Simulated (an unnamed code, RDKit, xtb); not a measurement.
**Isomers of C5H7N3O, a sample narrowed down**

Which of a sample of isomers of C5H7N3O is the most stable in the gas at 298.15 K, and what are its properties? The sample is small against all isomers, and the most stable one of this formula need not be in it.

The funnel: GFN2-xTB relaxations, single points with a density functional, relaxations at PBE0-D3(BJ)/def2-SVP, harmonic vibrations (at GFN2-xTB), and a last energy at a higher level. All values are calculated.

## 1. Drawing up candidates

Isomers were taken from a list of plausible structures; this is a sample, not all of them. That gives 14 candidates.

| label | SMILES | spin |
| --- | --- | --- |
| c002 | COc1cc(C)nnn1 | singlet |
| c053 | CC(=O)c1nncn1C | singlet |
| c108 | Cc1nn(C)nc1C=O | singlet |
| c144 | NC/C=N/c1cnco1 | singlet |
| c221 | COCc1nccnn1 | singlet |
| c256 | C=C[C@H](O)c1nc[nH]n1 | singlet |
| c332 | COc1cc(C=N)n[nH]1 | singlet |
| c348 | CCC(=N)c1ncno1 | singlet |
| c378 | CC(=O)n1cc(C)nn1 | singlet |
| c422 | CC(=O)c1cn(C)nn1 | singlet |
| c584 | COc1nncnc1C | singlet |
| c622 | C=N[C@H](C)c1ncno1 | singlet |
| c718 | c1nc([C@@H]2CCO2)n[nH]1 | singlet |
| c849 | CCn1ncc(C=O)n1 | singlet |

Candidates are built by distance geometry, with a force field where one applies, in up to four conformers (letters a to d).

## 2. Cheap relaxation of all starts

All 31 starts are relaxed the same way. One of them, c144a (taken from a list of plausible isomers, embedded by distance geometry and MMFF94), in full:

File start.xyz:

```xyz
16
c144a
C     -0.946367    -2.504432     3.234091
C     -0.510094    -1.701094     1.988071
C      1.197702    -0.782480     0.719759
C      2.414366    -0.440038     0.256397
C      1.036712     0.365801    -1.141105
N      0.186001    -3.020581     4.021400
N      0.833028    -1.536879     1.807377
N      2.346550     0.271257    -0.918972
O      0.241794    -0.267610    -0.158751
H      0.768072    -3.578034     3.393283
H      0.799476    -2.218438     4.295072
H     -1.566907    -3.331822     2.825818
H     -1.585329    -1.828849     3.786135
H     -1.238877    -1.293472     1.364864
H      3.356190    -0.711157     0.633568
H      0.523871     0.876478    -1.882005
```

Launch:

```bash
$ xtb start.xyz --gfn 2 --opt
```

Output, shortened:

```text
* xtb version 6.7.1
[...]
          :  # basis functions                  43          :
[...]
          :  # electrons                        48          :
[...]
          :  Hamiltonian                  GFN2-xTB          :
[...]
          :  net charge                          0          :
          :  unpaired electrons                  0          :
[...]
   *** convergence criteria satisfied after 11 iterations ***
[...]
   *** GEOMETRY OPTIMIZATION CONVERGED AFTER 10 ITERATIONS ***
[...]
   *** convergence criteria satisfied after 3 iterations ***
[...]
         ::                     SUMMARY                     ::
         :::::::::::::::::::::::::::::::::::::::::::::::::::::
         :: total energy             -27.075943265897 Eh    ::
         :: gradient norm              0.000429947700 Eh/a0 ::
         :: HOMO-LUMO gap              2.579558747203 eV    ::
         ::.................................................::
         :: SCC energy               -27.412532631576 Eh    ::
         :: -> isotropic ES            0.035499693425 Eh    ::
         :: -> anisotropic ES          0.003005255049 Eh    ::
         :: -> anisotropic XC          0.022137082357 Eh    ::
         :: -> dispersion             -0.010875206571 Eh    ::
         :: repulsion energy           0.336589365679 Eh    ::
         :: add. restraining           0.000000000000 Eh    ::
         :: total charge               0.000000000000 e     ::
         :::::::::::::::::::::::::::::::::::::::::::::::::::::
[...]
        24        2.0000           -0.3781051             -10.2888 (HOMO)
        25                         -0.2833080              -7.7092 (LUMO)
[...]
     #   Z          covCN         q      C6AA      α(0)
     1   6          3.738     0.011    20.475     6.457
     2   6          2.864     0.075    26.315     8.409
     3   6          3.079     0.180    24.076     8.044
     4   6          3.117     0.013    27.559     8.599
     5   6          3.198     0.182    23.634     7.924
     6   7          2.629    -0.331    28.534     7.933
     7   7          1.829    -0.227    26.811     7.673
     8   7          1.886    -0.249    27.351     7.753
     9   8          1.727    -0.217    17.594     5.663
    10   1          0.860     0.151     1.397     1.851
    11   1          0.860     0.151     1.395     1.850
    12   1          0.924     0.062     2.176     2.307
    13   1          0.924     0.062     2.175     2.306
    14   1          0.924     0.018     2.765     2.600
[...]
molecular dipole:
                 x           y           z       tot (Debye)
 q only:       -0.416      -0.250       0.366
   full:       -0.873      -0.012      -0.014       2.219
molecular quadrupole (traceless):
[...]
          | TOTAL ENERGY              -27.075943265897 Eh   |
          | GRADIENT NORM               0.000429947700 Eh/α |
          | HOMO-LUMO GAP               2.579558747203 eV   |
           -------------------------------------------------
[...]
```

## 3. What the search left

31 of the 31 relaxations converged; 1 ended on a minimum already found. 30 distinct structures remain, the lowest 22 here:

```
label  start             SMILES after     spin  energy (kcal/mol)
c053a  drawn           CC(=O)c1nncn1C  singlet                0.0
c378a  drawn         CC(=O)n1cc(C)nn1  singlet                6.0
c053b  drawn           CC(=O)c1nncn1C  singlet                8.7
c378b  drawn         CC(=O)n1cc(C)nn1  singlet               11.3
c108a  drawn           Cc1nn(C)nc1C=O  singlet               11.4
c584a  drawn              COc1nncnc1C  singlet               11.5
c422a  drawn         CC(=O)c1cn(C)nn1  singlet               12.9
c108b  drawn           Cc1nn(C)nc1C=O  singlet               14.4
c718a  drawn  c1nc([C@@H]2CCO2)n[nH]1  singlet               14.8
c849a  drawn           CCn1ncc(C=O)n1  singlet               15.6
c144a  drawn           NC/C=N/c1cnco1  singlet               15.6
c144c  drawn           NC/C=N/c1cnco1  singlet               17.3
c849b  drawn           CCn1ncc(C=O)n1  singlet               17.8
c422b  drawn         CC(=O)c1cn(C)nn1  singlet               17.8
c144b  drawn           NC/C=N/c1cnco1  singlet               18.1
c144d  drawn           NC/C=N/c1cnco1  singlet               18.7
c256a  drawn    C=C[C@H](O)c1nc[nH]n1  singlet               22.9
c256b  drawn    C=C[C@H](O)c1nc[nH]n1  singlet               23.3
c256c  drawn    C=C[C@H](O)c1nc[nH]n1  singlet               23.3
c332a  drawn        COc1cc(C=N)n[nH]1  singlet               23.9
c002a  drawn            COc1cc(C)nnn1  singlet               24.1
c332b  drawn        COc1cc(C=N)n[nH]1  singlet               24.3
```

## 4. Single points on the low minima

A choice of the minima (the low ones first, few conformers of a pattern, up to a cap) and the lowest that fell apart get a single point at r2SCAN-D4/def2-SVP on the tight-binding geometry, and one at HF/STO-3G for comparison. The lowest singlets are also tried as triplets at the same geometry (label ending in t). Within 30 kcal/mol but not screened, among others: c144b, c144d, c256c, c332a, c002a, c332b, c256d. The first, c053a:

File input.yaml:

```yaml
crystal:
  periodic: [false, false, false]
  atoms:
    - {symbol: C, position_ang: [-0.363392, -0.657640, 2.599385]}
    - {symbol: C, position_ang: [-0.443358, -0.477172, 1.113407]}
    - {symbol: C, position_ang: [0.137151, -1.586192, 0.349947]}
    - {symbol: C, position_ang: [0.795457, -2.841112, -1.255818]}
    - {symbol: C, position_ang: [-0.319693, -0.716266, -1.974360]}
    - {symbol: N, position_ang: [0.700469, -2.658667, 0.861925]}
    - {symbol: "N", position_ang: [1.107000, -3.434200, -0.133096]}
    - {symbol: N, position_ang: [0.177658, -1.663493, -1.020443]}
    - {symbol: O, position_ang: [-0.938295, 0.486098, 0.567924]}
    - {symbol: H, position_ang: [0.675375, -0.791226, 2.890666]}
    - {symbol: H, position_ang: [-0.793673, 0.202012, 3.105142]}
    - {symbol: H, position_ang: [-0.892814, -1.565524, 2.878660]}
    - {symbol: H, position_ang: [0.998270, -3.228141, -2.233369]}
    - {symbol: H, position_ang: [-0.126198, -1.086116, -2.979956]}
    - {symbol: H, position_ang: [0.170168, 0.248204, -1.833230]}
    - {symbol: H, position_ang: [-1.391565, -0.570942, -1.832643]}
basis:
  gaussian:
    orbitals: def2-SVP
scf:
  lower_state_search: "off"
hamiltonian:
  xc: r2scan
  dispersion: d4
```

Launch:

```bash
$ dft run input.yaml --threads 4 --pin off --max-ram 7830MiB --events-out events.jsonl --progress --plain --runs-dir runs
```

Output, shortened:

```text
Warning: RAYON_NUM_THREADS=4 ignored (pool sized by the plan → 4); use --threads N
Functional definition: r2SCAN
  name "r2SCAN"
[...]
1855 factors; their error is unknown
[...]
mean field -11800.04993955 eV, -433.6438369172 hartree, gradient 7.7e-6 eV, S^2 0.000000; 0 other end points of the search recorded, 0 dependent functions left out
reference -11800.04994930 eV, -433.6438372758 hartree; 33, 33 occupied and 128, 128 virtual orbitals, 1855 factors
Total energy: -11800.16497408 eV, -433.6480643583 hartree
Checks for a lower state left out: stability, starts, cluster_reference, orbital_swaps, neighbouring_geometries, increment
```

It took 2.4 s on 4 threads of Arm Neoverse V2, shared host; peak memory 0.23 GiB.

Relative energies in kcal/mol, each column from its lowest structure that stays in one piece:

```
 label                   SMILES     spin  GFN2-xTB  HF/STO-3G  r2SCAN-D4/def2-SVP
 c053a           CC(=O)c1nncn1C  singlet       0.0        3.4                 0.0
 c378a         CC(=O)n1cc(C)nn1  singlet       6.0        3.7                 3.0
 c108a           Cc1nn(C)nc1C=O  singlet      11.4       10.8                 6.5
 c378b         CC(=O)n1cc(C)nn1  singlet      11.3        7.4                 9.5
 c422a         CC(=O)c1cn(C)nn1  singlet      12.9       11.0                10.2
 c108b           Cc1nn(C)nc1C=O  singlet      14.4       12.5                10.9
 c849a           CCn1ncc(C=O)n1  singlet      15.6       13.2                11.0
 c053b           CC(=O)c1nncn1C  singlet       8.7       10.0                13.1
 c849b           CCn1ncc(C=O)n1  singlet      17.8       14.8                13.9
 c144a           NC/C=N/c1cnco1  singlet      15.6       22.2                14.8
 c422b         CC(=O)c1cn(C)nn1  singlet      17.8       14.0                15.6
 c256a    C=C[C@H](O)c1nc[nH]n1  singlet      22.9       31.4                16.6
 c144c           NC/C=N/c1cnco1  singlet      17.3       24.3                17.0
 c584a              COc1nncnc1C  singlet      11.5        9.5                17.3
 c256b    C=C[C@H](O)c1nc[nH]n1  singlet      23.3       32.6                19.5
 c718a  c1nc([C@@H]2CCO2)n[nH]1  singlet      14.8        0.0                22.8
c053at           CC(=O)c1nncn1C  triplet         –          –                74.6
c108at           Cc1nn(C)nc1C=O  triplet         –          –                80.6
c378at         CC(=O)n1cc(C)nn1  triplet         –          –                87.1
```

## 5. Relaxing the best candidates

6 candidates are relaxed at PBE0-D3(BJ)/def2-SVP (chosen among the lowest in one piece, one conformer a pattern). The first, c053a:

input.yaml: that of step 4 with these lines changed.

```diff
@@ -8,4 +8,4 @@
     - {symbol: C, position_ang: [-0.319693, -0.716266, -1.974360]}
-    - {symbol: N, position_ang: [0.700469, -2.658667, 0.861925]}
-    - {symbol: "N", position_ang: [1.107000, -3.434200, -0.133096]}
+    - {symbol: "N", position_ang: [0.700469, -2.658667, 0.861925]}
+    - {symbol: N, position_ang: [1.107000, -3.434200, -0.133096]}
     - {symbol: N, position_ang: [0.177658, -1.663493, -1.020443]}
@@ -22,6 +22,8 @@
     orbitals: def2-SVP
+hamiltonian:
+  xc: pbe0
+  dispersion: d3bj
 scf:
   lower_state_search: "off"
-hamiltonian:
-  xc: r2scan
-  dispersion: d4
+relax:
+  f_tol: 0.006
```

Launch:

```bash
$ dft run input.yaml --threads 4 --pin off --max-ram 7830MiB --events-out events.jsonl --progress --plain --runs-dir runs
```

Output, shortened:

```text
Warning: RAYON_NUM_THREADS=4 ignored (pool sized by the plan → 4); use --threads N
[...]
Functional definition: PBE0
  name "PBE0"
[...]
1845 factors; integrals over basis functions are off by at most 3.2e-4 eV
[...]
mean field -11793.33339069 eV, -433.3970082993 hartree, gradient 4.6e-6 eV, S^2 0.000000; 0 other end points of the search recorded, 0 dependent functions left out
[...]
reference -11793.33341961 eV, -433.3970093620 hartree; 33, 33 occupied and 128, 128 virtual orbitals, 1845 factors
relax step   1: F+E_penalty+E_count = -11793.68739068 eV  Δ(F+E_penalty+E_count) = +0.000e0 eV  max|allowed force component| = 6.913e-1 eV/Å  Δτ_max = 0.0000 Å  (17 SCF iters, accepted)
[...]
relax step   5: F+E_penalty+E_count = -11793.72810400 eV  Δ(F+E_penalty+E_count) = -2.617e-5 eV  max|allowed force component| = 1.414e-2 eV/Å  Δτ_max = 0.0029 Å  (15 SCF iters, accepted)
[...]
Atom 7 at     0.179008    -1.666145    -1.017776 Å, force     0.000045    -0.001039    -0.001569 eV/Å
Atom 8 at    -0.932848     0.460190     0.571916 Å, force    -0.000293    -0.001500     0.000293 eV/Å
Atom 9 at     0.673802    -0.772295     2.944684 Å, force     0.000503     0.000137    -0.000398 eV/Å
Atom 10 at    -0.814132     0.242890     3.092935 Å, force    -0.000236     0.000286     0.000558 eV/Å
Atom 11 at    -0.900401    -1.553854     2.935848 Å, force    -0.000119    -0.000437     0.000093 eV/Å
Atom 12 at     0.990489    -3.211322    -2.279754 Å, force    -0.000287     0.000682    -0.000530 eV/Å
Atom 13 at    -0.117768    -1.097850    -2.989648 Å, force    -0.000040     0.000274    -0.000747 eV/Å
Atom 14 at     0.171868     0.260362    -1.851848 Å, force     0.000122     0.000600    -0.000220 eV/Å
Atom 15 at    -1.399516    -0.562291    -1.852504 Å, force    -0.000426     0.000487    -0.000314 eV/Å
Dipole moment:    -0.167982     0.314405    -0.583513 e Å
Checks for a lower state left out: stability, starts, cluster_reference, orbital_swaps, neighbouring_geometries, increment
```

It took 17 s on 4 threads of Arm Neoverse V2, shared host; peak memory 0.49 GiB.

Energy change by step (eV): 0.0000, -0.0354, -0.0405, -0.0407, -0.0407, -0.0407.

After the run. Bond lengths: C1–C2 1.500 Å, C2–C3 1.476 Å, C3–N6 1.318 Å, C4–N7 1.314 Å, N6–N7 1.343 Å, C3–N8 1.369 Å, C4–N8 1.354 Å, C5–N8 1.447 Å, C2–O9 1.214 Å, C1–H10 1.100 Å, C1–H11 1.096 Å, C1–H12 1.100 Å, C4–H13 1.089 Å, C5–H14 1.097 Å, C5–H15 1.097 Å, C5–H16 1.097 Å. Some angles: C1–C2–C3 115.9°, C1–C2–O9 123.6°, C3–C2–O9 120.5°, C2–C3–N6 125.3°, C2–C3–N8 124.9°, N6–C3–N8 109.8°, C3–N6–N7 108.1°, C4–N7–N6 107.2°, N7–C4–N8 111.1°, C3–N8–C4 103.8°.

## 6. After refinement

```csv
label,spin,r2SCAN-D4/def2-SVP (kcal/mol),"PBE0-D3(BJ)/def2-SVP, relaxed (kcal/mol)",time
c053a,singlet,0.0,0.0,17 s
c378a,singlet,3.0,3.0,17 s
c108a,singlet,6.5,6.4,82 s
c422a,singlet,10.2,10.1,20 s
c849a,singlet,11.0,10.4,47 s
c144a,singlet,14.8,14.2,19 s
```

c053a: Bond lengths: C1–C2 1.500 Å, C2–C3 1.476 Å, C3–N6 1.318 Å, C4–N7 1.314 Å, N6–N7 1.343 Å, C3–N8 1.369 Å, C4–N8 1.354 Å, C5–N8 1.447 Å, C2–O9 1.214 Å, C1–H10 1.100 Å, C1–H11 1.096 Å, C1–H12 1.100 Å, C4–H13 1.089 Å, C5–H14 1.097 Å, C5–H15 1.097 Å, C5–H16 1.097 Å. Some angles: C1–C2–C3 115.9°, C1–C2–O9 123.6°, C3–C2–O9 120.5°, C2–C3–N6 125.3°, C2–C3–N8 124.9°, N6–C3–N8 109.8°, C3–N6–N7 108.1°, C4–N7–N6 107.2°, N7–C4–N8 111.1°, C3–N8–C4 103.8°.

c378a: Bond lengths: C1–C2 1.495 Å, C3–C4 1.372 Å, C4–C5 1.486 Å, C2–N6 1.422 Å, C3–N6 1.364 Å, C4–N7 1.374 Å, N6–N8 1.344 Å, N7–N8 1.278 Å, C2–O9 1.200 Å, C1–H10 1.099 Å, C1–H11 1.099 Å, C1–H12 1.095 Å, C3–H13 1.086 Å, C5–H14 1.100 Å, C5–H15 1.100 Å, C5–H16 1.098 Å. Some angles: C1–C2–N6 115.0°, C1–C2–O9 126.1°, N6–C2–O9 118.9°, C3–C4–C5 130.7°, C3–C4–N7 107.6°, C5–C4–N7 121.7°, C4–C3–N6 104.1°, C2–N6–C3 127.1°, C2–N6–N8 122.2°, C3–N6–N8 110.6°.

c108a: Bond lengths: C1–C2 1.483 Å, C2–C4 1.418 Å, C4–C5 1.461 Å, C2–N6 1.328 Å, C3–N7 1.441 Å, N6–N7 1.325 Å, C4–N8 1.338 Å, N7–N8 1.303 Å, C5–O9 1.208 Å, C1–H10 1.097 Å, C1–H11 1.100 Å, C1–H12 1.100 Å, C3–H13 1.095 Å, C3–H14 1.099 Å, C3–H15 1.098 Å, C5–H16 1.118 Å. Some angles: C1–C2–C4 129.5°, C1–C2–N6 123.4°, C4–C2–N6 107.1°, C2–C4–C5 129.8°, C2–C4–N8 108.3°, C5–C4–N8 121.9°, C4–C5–O9 123.7°, C2–N6–N7 104.6°, C3–N7–N6 121.4°, C3–N7–N8 122.5°.

c422a: Bond lengths: C1–C2 1.502 Å, C2–C3 1.478 Å, C3–C4 1.384 Å, C4–N6 1.345 Å, C5–N6 1.442 Å, N6–N7 1.340 Å, C3–N8 1.359 Å, N7–N8 1.286 Å, C2–O9 1.212 Å, C1–H10 1.096 Å, C1–H11 1.101 Å, C1–H12 1.101 Å, C4–H13 1.086 Å, C5–H14 1.098 Å, C5–H15 1.096 Å, C5–H16 1.098 Å. Some angles: C1–C2–C3 116.5°, C1–C2–O9 123.4°, C3–C2–O9 120.1°, C2–C3–C4 127.6°, C2–C3–N8 124.5°, C4–C3–N8 107.9°, C3–C4–N6 103.9°, C4–N6–C5 129.3°, C4–N6–N7 111.0°, C5–N6–N7 119.7°.

## 7. Are they minima? Harmonic frequencies

The lowest few in one piece go on as finalists (c144a drops out). In this search the thermal terms come from GFN2-xTB at its own nearest minimum. The first, c053a:

File start.xyz:

```xyz
16
c053a
C     -0.369923    -0.642193     2.622839
C     -0.436918    -0.496323     1.131859
C      0.145098    -1.604827     0.349422
C      0.796765    -2.844054    -1.272539
C     -0.320432    -0.711259    -1.982832
N      0.709218    -2.681792     0.858620
N      1.118251    -3.459614    -0.157081
N      0.179008    -1.666145    -1.017776
O     -0.932848     0.460190     0.571916
H      0.673802    -0.772295     2.944684
H     -0.814132     0.242890     3.092935
H     -0.900401    -1.553854     2.935848
H      0.990489    -3.211322    -2.279754
H     -0.117768    -1.097850    -2.989648
H      0.171868     0.260362    -1.851848
H     -1.399516    -0.562291    -1.852504
```

Launch:

```bash
$ xtb start.xyz --gfn 2 --ohess tight
```

Output, shortened:

```text
* xtb version 6.7.1
[...]
          :  # basis functions                  43          :
[...]
          :  # electrons                        48          :
[...]
          :  Hamiltonian                  GFN2-xTB          :
[...]
          :  net charge                          0          :
          :  unpaired electrons                  0          :
[...]
   *** convergence criteria satisfied after 11 iterations ***
[...]
   *** GEOMETRY OPTIMIZATION CONVERGED AFTER 6 ITERATIONS ***
[...]
   *** convergence criteria satisfied after 3 iterations ***
[...]
         ::                     SUMMARY                     ::
         :::::::::::::::::::::::::::::::::::::::::::::::::::::
         :: total energy             -27.100867492295 Eh    ::
         :: gradient norm              0.000301708512 Eh/a0 ::
         :: HOMO-LUMO gap              2.439207536914 eV    ::
         ::.................................................::
         :: SCC energy               -27.428847236128 Eh    ::
         :: -> isotropic ES            0.040975229337 Eh    ::
         :: -> anisotropic ES          0.003870529057 Eh    ::
         :: -> anisotropic XC          0.020231554464 Eh    ::
         :: -> dispersion             -0.012019907884 Eh    ::
         :: repulsion energy           0.327979743834 Eh    ::
         :: add. restraining           0.000000000000 Eh    ::
         :: total charge              -0.000000000000 e     ::
         :::::::::::::::::::::::::::::::::::::::::::::::::::::
[...]
        24        2.0000           -0.3832448             -10.4286 (HOMO)
        25                         -0.2936054              -7.9894 (LUMO)
[...]
molecular dipole:
                 x           y           z       tot (Debye)
 q only:       -0.101       0.182      -0.569
   full:       -0.258       0.478      -1.051       3.008
molecular quadrupole (traceless):
[...]
          | TOTAL ENERGY              -27.100867492296 Eh   |
          | TOTAL ENTHALPY            -26.969910704029 Eh   |
          | TOTAL FREE ENERGY         -27.014374348282 Eh   |
          | GRADIENT NORM               0.000301778517 Eh/α |
[...]
```

## 8. Thermal terms of the finalists

As xtb prints them, at 298.15 K, with its own treatment of low modes:

| label | SMILES | spin | lowest mode (cm⁻¹) | zero-point (kcal/mol) | G − E (kcal/mol) |
| --- | --- | --- | --- | --- | --- |
| c053a | CC(=O)c1nncn1C | singlet | 33 | 75.9 | 54.3 |
| c378a | CC(=O)n1cc(C)nn1 | singlet | 34 | 75.6 | 53.8 |
| c108a | Cc1nn(C)nc1C=O | singlet | 29 | 75.5 | 53.7 |
| c422a | CC(=O)c1cn(C)nn1 | singlet | 78i | 75.6 | 54.5 |
| c849a | CCn1ncc(C=O)n1 | singlet | 22 | 76.4 | 55.1 |

c422a keeps an imaginary mode, so the thermal terms were not taken at a true minimum.

[end of part 1 of 2]
